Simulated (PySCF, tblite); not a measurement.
# C2H8Cl2Ge2O: geometry, infrared bands and NMR shifts

Wanted: the infrared bands and NMR shifts of C2H8Cl2Ge2O (`Cl[CH](Cl)[GeH2][O][CH2][GeH3]`), by calculation.

The runs use tblite 0.8.0 and PySCF 2.14.0, with density-fitted response routines of our own; the level of theory stands in each step. All values are computed, except where a source is named. Atoms count from 0, in the outputs and in this text.

### Step 1. The molecule as given

15 atoms, charge 0, multiplicity 1; geometry from: force field or distance geometry start.

Bonds of the start (Å): Cl0–C1 1.76, C1–Cl2 1.79, C1–Ge3 1.92, Ge3–O4 1.80, O4–C5 1.42, C5–Ge6 1.92, C1–H7 1.13, Ge3–H8 1.56, Ge3–H9 1.55, C5–H10 1.13, C5–H11 1.11, Ge6–H12 1.56, Ge6–H13 1.55, Ge6–H14 1.57.

### Step 2. Geometry optimisation with GFN2-xTB

What the job is given:

```
{"job": {"kind": "relax", "xc": "GFN2-xTB", "basis": "xTB"}, "charge": 0, "multiplicity": 1}
Cl     1.745900     2.477400     0.394300
C      2.608300     0.956600     0.168300
Cl     3.698400     1.098300    -1.250300
Ge     1.459300    -0.538800    -0.172700
O     -0.144900    -0.432400     0.628200
C     -1.087100    -0.337400    -0.430900
Ge    -2.903000    -0.197200     0.165800
H      3.311500     0.744600     1.024900
H      2.071500    -1.904300     0.265300
H      1.251800    -0.637100    -1.702100
H     -0.817500     0.584700    -1.016500
H     -0.976400    -1.243000    -1.058500
H     -2.983700     0.436400     1.593900
H     -3.697100     0.625200    -0.881900
H     -3.541300    -1.625300     0.239000
```

The run is started by

```bash
> OMP_NUM_THREADS=1 python probes_run.py task.json out
```

The driver reads the jobs from task.json and runs them one after another.

Standard output:

```text
step      E/eV     max force
  0    -689.49883    2.037
  1    -689.68015    0.955
  2    -689.76335    0.605
  3    -689.79764    0.488
  4    -689.83102    0.482
  5    -689.85580    0.375
  6    -689.87824    0.506
  7    -689.89727    0.446
  8    -689.91655    0.367
  9    -689.93167    0.347
 10    -689.94292    0.286
 11    -689.95162    0.283
 12    -689.95978    0.231
 13    -689.96765    0.223
 14    -689.97513    0.217
 15    -689.98275    0.226
 16    -689.99138    0.233
 17    -690.00115    0.258
 18    -690.01047    0.242
 19    -690.01784    0.225
 20    -690.02431    0.222
 21    -690.03201    0.297
 22    -690.04223    0.319
 23    -690.05384    0.283
 24    -690.06433    0.275
 25    -690.07246    0.271
 26    -690.07917    0.195
 27    -690.08683    0.246
 28    -690.09573    0.298
 29    -690.10403    0.227
 30    -690.11050    0.203
 31    -690.11605    0.194
 32    -690.12193    0.278
 33    -690.12899    0.295
 34    -690.13486    0.244
 35    -690.14030    0.180
 36    -690.14383    0.142
 37    -690.14833    0.178
 38    -690.15220    0.185
 39    -690.15852    0.182
 40    -690.16243    0.149
 41    -690.16540    0.134
 42    -690.16815    0.142
 43    -690.17209    0.178
 44    -690.17684    0.184
 45    -690.18133    0.170
 46    -690.18474    0.195
 47    -690.18743    0.143
 48    -690.18997    0.146
 49    -690.19225    0.132
 50    -690.19353    0.110
 51    -690.19423    0.082
 52    -690.19461    0.046
 53    -690.19487    0.037
 54    -690.19514    0.046
 55    -690.19548    0.051
 56    -690.19582    0.041
 57    -690.19609    0.045
 58    -690.19630    0.055
 59    -690.19654    0.058
 60    -690.19692    0.049
 61    -690.19748    0.060
 62    -690.19825    0.076
 63    -690.19916    0.080
 64    -690.20006    0.070
 65    -690.20084    0.062
 66    -690.20146    0.064
 67    -690.20205    0.067
 68    -690.20274    0.081
 69    -690.20358    0.081
 70    -690.20447    0.092
 71    -690.20519    0.072
 72    -690.20571    0.066
 73    -690.20620    0.083
 74    -690.20684    0.084
 75    -690.20765    0.106
 76    -690.20865    0.094
 77    -690.20947    0.064
 78    -690.21013    0.062
 79    -690.21106    0.071
 80    -690.21225    0.094
 81    -690.21351    0.100
 82    -690.21457    0.157
 83    -690.21614    0.125
 84    -690.21888    0.129
 85    -690.22463    0.164
 86    -690.22838    0.167
 87    -690.23058    0.284
 88    -690.23392    0.093
 89    -690.23526    0.091
 90    -690.23759    0.150
 91    -690.23961    0.142
 92    -690.24325    0.132
 93    -690.24554    0.122
 94    -690.24703    0.097
 95    -690.24781    0.141
 96    -690.24951    0.075
 97    -690.25054    0.076
 98    -690.25147    0.069
 99    -690.25225    0.060
100    -690.25303    0.059
101    -690.25382    0.070
102    -690.25456    0.065
103    -690.25529    0.053
104    -690.25580    0.039
105    -690.25604    0.051
106    -690.25619    0.037
107    -690.25633    0.028
108    -690.25644    0.025
109    -690.25653    0.033
110    -690.25661    0.030
111    -690.25670    0.018
112    -690.25676    0.017
113    -690.25680    0.016
114    -690.25683    0.017
115    -690.25688    0.020
116    -690.25695    0.022
117    -690.25703    0.023
118    -690.25710    0.017
119    -690.25715    0.018
120    -690.25722    0.022
121    -690.25735    0.028
122    -690.25757    0.039
123    -690.25784    0.038
124    -690.25804    0.030
125    -690.25816    0.029
126    -690.25827    0.027
127    -690.25839    0.039
128    -690.25859    0.040
129    -690.25897    0.053
130    -690.25926    0.063
131    -690.25947    0.056
132    -690.25966    0.035
133    -690.25981    0.027
134    -690.25993    0.029
135    -690.26001    0.038
136    -690.26008    0.037
137    -690.26013    0.025
138    -690.26020    0.018
139    -690.26024    0.016
140    -690.26031    0.020
141    -690.26037    0.020
142    -690.26044    0.034
143    -690.26053    0.032
144    -690.26065    0.046
145    -690.26081    0.043
146    -690.26113    0.054
147    -690.26162    0.054
148    -690.26214    0.065
149    -690.26223    0.050
150    -690.26261    0.033
151    -690.26270    0.025
152    -690.26278    0.018
153    -690.26282    0.017
154    -690.26290    0.017
155    -690.26298    0.019
156    -690.26307    0.028
157    -690.26314    0.027
158    -690.26320    0.017
159    -690.26324    0.014
160    -690.26328    0.016
161    -690.26332    0.024
162    -690.26338    0.029
163    -690.26346    0.028
164    -690.26356    0.029
165    -690.26365    0.022
166    -690.26370    0.014
167    -690.26373    0.012
168    -690.26375    0.010
169    -690.26377    0.012
170    -690.26378    0.008
```

Relaxation path: (not every step is listed)

| step | energy from step 0 (eV) | largest force (eV/Å) |
| --- | --- | --- |
| 0 | 0.0000 | 2.0365 |
| 1 | -0.1813 | 0.9550 |
| 2 | -0.2645 | 0.6049 |
| 3 | -0.2988 | 0.4876 |
| 4 | -0.3322 | 0.4822 |
| 5 | -0.3570 | 0.3754 |
| 6 | -0.3794 | 0.5056 |
| 7 | -0.3984 | 0.4460 |
| 8 | -0.4177 | 0.3665 |
| 23 | -0.5550 | 0.2834 |
| 38 | -0.6534 | 0.1852 |
| 53 | -0.6960 | 0.0370 |
| 68 | -0.7039 | 0.0805 |
| 83 | -0.7173 | 0.1247 |
| 98 | -0.7526 | 0.0685 |
| 113 | -0.7580 | 0.0163 |
| 128 | -0.7598 | 0.0396 |
| 143 | -0.7617 | 0.0323 |
| 158 | -0.7644 | 0.0168 |
| 165 | -0.7648 | 0.0221 |
| 166 | -0.7649 | 0.0139 |
| 167 | -0.7649 | 0.0121 |
| 168 | -0.7649 | 0.0103 |
| 169 | -0.7649 | 0.0122 |
| 170 | -0.7649 | 0.0081 |

Close pairs (by a distance rule), those that changed most:

| bond | before (Å) | after (Å) | change (Å) |
| --- | --- | --- | --- |
| C1–Ge3 | 1.916 | 2.010 | +0.094 |
| Ge6–H14 | 1.566 | 1.490 | -0.076 |
| Ge6–H12 | 1.564 | 1.491 | -0.074 |
| Ge3–H8 | 1.559 | 1.496 | -0.063 |
| C5–Ge6 | 1.917 | 1.975 | +0.059 |
| Ge6–H13 | 1.551 | 1.497 | -0.054 |
| Ge3–O4 | 1.796 | 1.747 | -0.049 |
| Ge3–H9 | 1.547 | 1.507 | -0.039 |

The final coordinates are the input of the step that follows.

### Step 3. Vibrational analysis with GFN2-xTB

What the job is given:

```
{"job": {"kind": "ir", "xc": "GFN2-xTB", "basis": "xTB"}, "charge": 0, "multiplicity": 1}
Cl     1.875545     2.053440    -1.267462
C      2.324410     0.966571     0.057575
Cl     4.084306     0.841485     0.171706
Ge     1.560562    -0.839658    -0.383450
O     -0.145895    -0.834656    -0.010383
C     -1.129500    -0.008084    -0.631856
Ge    -2.762666    -0.278511     0.445803
H      1.974810     1.425557     0.981274
H      2.043476    -1.909509     0.544070
H      1.815201    -1.072544    -1.850649
H     -0.821738     1.041175    -0.635358
H     -1.277812    -0.308498    -1.673079
H     -2.480663     0.081158     1.864888
H     -3.899314     0.561942    -0.045989
H     -3.165134    -1.711879     0.399687
```

Standard output:

```text
mode    cm-1     km/mol
  1      13.7      0.38
  2      26.4      0.62
  3      51.3      1.30
  4      90.2      2.54
  5     102.6      0.15
  6     113.9      0.96
  7     140.5      6.37
  8     159.1      5.67
  9     199.6      7.43
 10     278.1      3.01
 11     424.1     10.23
 12     452.8     23.10
 13     460.0     79.85
 14     531.1    105.89
 15     557.1    144.29
 16     599.9     79.43
 17     652.1     14.30
 18     668.3     35.04
 19     673.1    206.54
 20     720.0     90.50
 21     745.8    127.65
 22     754.7    342.56
 23     773.7    135.87
 24     842.0     61.86
 25     859.9     81.74
 26    1010.7     76.55
 27    1082.4     11.98
 28    1151.8     45.61
 29    1180.5     19.94
 30    1249.5     12.00
 31    1452.2      2.28
 32    1923.2    146.10
 33    1999.2    166.13
 34    2032.9    299.44
 35    2088.4    435.40
 36    2110.0    404.44
 37    2895.5     42.44
 38    2914.3     26.14
 39    2942.0      1.11
```

Which atoms move in the most intense modes:

| cm⁻¹ | km/mol | atoms |
| --- | --- | --- |
| 557 | 144.3 | O4 43 %, C5 18 % |
| 673 | 206.5 | H8 46 %, H9 24 %, C1 12 % |
| 755 | 342.6 | H14 30 %, H13 29 %, H12 26 % |
| 1923 | 146.1 | H9 89 %, H8 10 % |
| 1999 | 166.1 | H13 62 %, H12 20 %, H14 17 % |
| 2033 | 299.4 | H8 88 %, H9 10 % |
| 2088 | 435.4 | H12 45 %, H13 36 %, H14 18 % |
| 2110 | 404.4 | H14 64 %, H12 33 % |

### Step 4. Shielding tensors: PBE0/pcSseg-1

Settings changed since step 3:

```diff
@@ -1,2 +1,2 @@
-{"job": {"kind": "ir", "xc": "GFN2-xTB", "basis": "xTB"}, "charge": 0, "multiplicity": 1}
+{"job": {"kind": "nmr", "xc": "PBE0", "basis": "pcSseg-1"}, "charge": 0, "multiplicity": 1}
 Cl     1.875545     2.053440    -1.267462
```

With the program's defaults for keys left out, this is: GIAO PBE0/pcSseg-1 NMR shielding, non-relativistic, gas phase.

Standard output:

```text
coarse grid: 62784 points
cycle   1  E = -5228.9575916276  dE = -6.649e-01  |g| = 1.377e+00  |ddm| = 3.759e+00
cycle   2  E = -5228.6172055655  dE =  3.404e-01  |g| = 1.858e+00  |ddm| = 2.014e+00
cycle   3  E = -5229.1016799260  dE = -4.845e-01  |g| = 4.136e-01  |ddm| = 1.633e+00
cycle   4  E = -5229.1324997454  dE = -3.082e-02  |g| = 9.076e-02  |ddm| = 3.274e-01
cycle   5  E = -5229.1333338842  dE = -8.341e-04  |g| = 1.455e-02  |ddm| = 6.604e-02
cycle   6  E = -5229.1333625192  dE = -2.864e-05  |g| = 6.335e-03  |ddm| = 1.595e-02
cycle   7  E = -5229.1333714895  dE = -8.970e-06  |g| = 1.292e-03  |ddm| = 5.486e-03
final grid: 126168 points
cycle   8  E = -5229.1333866703  dE =  2.934e-07  |g| = 1.741e-03  |ddm| = 3.033e-03
cycle   9  E = -5229.1333856653  dE =  1.005e-06  |g| = 2.661e-03  |ddm| = 3.616e-03
cycle  10  E = -5229.1333873824  dE = -1.717e-06  |g| = 2.131e-04  |ddm| = 2.240e-03
cycle  11  E = -5229.1333873923  dE = -9.887e-09  |g| = 3.804e-05  |ddm| = 1.866e-04
cycle  12  E = -5229.1333873925  dE = -2.474e-10  |g| = 9.522e-06  |ddm| = 3.225e-05
converged SCF energy = -5229.1333873925

GIAO shielding tensors (ppm)
atom      isotropic    diamagn.    paramagn.     s11        s22        s33       span
  0 Cl     711.825    1146.559    -434.733    436.910    709.608    988.958    552.048
  1 C      115.145     247.523    -132.378     74.333    132.236    138.867     64.535
  2 Cl     751.186    1144.221    -393.035    450.338    769.279   1033.942    583.604
  3 Ge    1350.080    2754.156   -1404.076   1254.616   1346.402   1449.223    194.607
  4 O      319.928     402.856     -82.928    263.383    334.433    361.970     98.586
  5 C      126.125     247.204    -121.078     83.777    106.524    188.076    104.299
  6 Ge    1568.216    2753.651   -1185.434   1488.989   1536.627   1679.032    190.043
  7 H       25.987      29.149      -3.162     21.333     26.478     30.148      8.815
  8 H       26.827      28.481      -1.654     19.354     22.633     38.492     19.138
  9 H       26.704      27.960      -1.256     20.594     22.817     36.700     16.106
 10 H       27.154      31.021      -3.868     19.406     30.477     31.578     12.172
 11 H       27.478      29.671      -2.193     22.118     28.093     32.223     10.104
 12 H       28.184      28.715      -0.531     21.434     24.102     39.015     17.581
 13 H       28.107      27.815       0.292     21.423     22.439     40.460     19.037
 14 H       28.153      28.292      -0.139     21.474     23.391     39.593     18.119
```

Run time: 87 s. Hardware: 1 thread of Arm Neoverse N1, shared host; peak memory 0.98 GiB.

Shifts follow as δ = σ(reference) − σ, with reference shieldings (ppm) from runs at the same level and on the same kind of geometry: 1H TMS 31.72, 13C TMS 186.9, 17O H2O 336.1, 73Ge GeMe4 1331, 35Cl HCl 950. The references are single molecules in the gas phase, so shifts against H2O, NH3, PH3, H3PO4 or CFCl3 are not on the usual liquid scales and can be off by tens of ppm. Atoms listed in one row are averaged.

| atoms | environment | σ (ppm) | δ (ppm) |
| --- | --- | --- | --- |
| C1 | sp3 CH bonded to 2 Cl and Ge | 115.1 | 71.8 |
| C5 | sp3 CH2 bonded to Ge and O | 126.1 | 60.8 |
| H7 | hydrogen on an sp3 CH bonded to 2 Cl and Ge | 25.99 | 5.73 |
| H8, H9 | hydrogen on a germanium bonded to C, O | 26.77 | 4.95 |
| H10, H11 | hydrogen on an sp3 CH2 bonded to Ge and O | 27.32 | 4.40 |
| H12, H13, H14 | hydrogen on a germanium bonded to C | 28.15 | 3.57 |
| Cl0, Cl2 | chlorine bonded to C | 732 | 218 |
| Ge3 | germanium bonded to C, O, 2 H | 1350 | -19 |
| Ge6 | germanium bonded to C, 3 H | 1568 | -237 |
| O4 | oxygen bonded to C, Ge | 319.9 | 16.2 |

The run also stored atomic charges by several schemes (e):

| atoms | Mulliken | IAO | Hirshfeld | ESP fit |
| --- | --- | --- | --- | --- |
| Cl0, Cl2 | -0.06 | -0.06 | -0.05 | -0.02 |
| C1 | -0.47 | -0.37 | -0.06 | -0.52 |
| Ge3 | 0.80 | 0.89 | 0.40 | 0.55 |
| O4 | -0.73 | -0.61 | -0.24 | -0.39 |
| C5 | -0.19 | -0.29 | -0.08 | -0.01 |
| Ge6 | 0.28 | 0.50 | 0.30 | 0.25 |

Mayer bond orders: Cl0–C1 0.97, C1–Cl2 0.97, C1–Ge3 0.72, Ge3–O4 0.84, O4–C5 0.84, C5–Ge6 0.91.

### Step 5. Outcome

```
                                                                quantity                       value
                               strongest single infrared mode (GFN2-xTB)       2088 cm⁻¹, 435 km/mol
                                            zero-point energy (GFN2-xTB)               52.8 kcal/mol
                                  13C shifts against TMS (PBE0/pcSseg-1)              71.8, 60.8 ppm
  1H shifts against TMS (PBE0/pcSseg-1, means over atoms taken as alike)  5.73, 4.95, 4.40, 3.57 ppm
35Cl shifts against HCl (PBE0/pcSseg-1, means over atoms taken as alike)                     218 ppm
                               73Ge shifts against GeMe4 (PBE0/pcSseg-1)               -19, -237 ppm
                                  17O shifts against H2O (PBE0/pcSseg-1)                    16.2 ppm
```

What this shows: Over 170 steps the energy fell by 0.765 eV; of the close pairs, C1–Ge3 changed most, 1.916 to 2.010 Å. All 39 modes are real, so the xTB geometry is a minimum. The strongest single mode, at 2088 cm⁻¹, moves mainly H12 and H13. GFN2-xTB is a fitted tight-binding method: band positions and strengths are rough. Its intensities can rank the bands wrongly. C1 stands next to heavy halogen, whose spin-orbit shielding this run leaves out, so the computed shift lies too far downfield, most of all for carbon beside Br or I. The most deshielded hydrogen is H7 (hydrogen on an sp3 CH bonded to 2 Cl and Ge), at 5.73 ppm: its carbon carries Cl, an electronegative neighbour. At PBE0/pcSseg-1: The widest tensor belongs to Cl0, Cl2: span 568 ppm, with a paramagnetic part of -414 ppm. Spin-orbit coupling is left out, which matters for shieldings and couplings at and beside the heavy atoms.
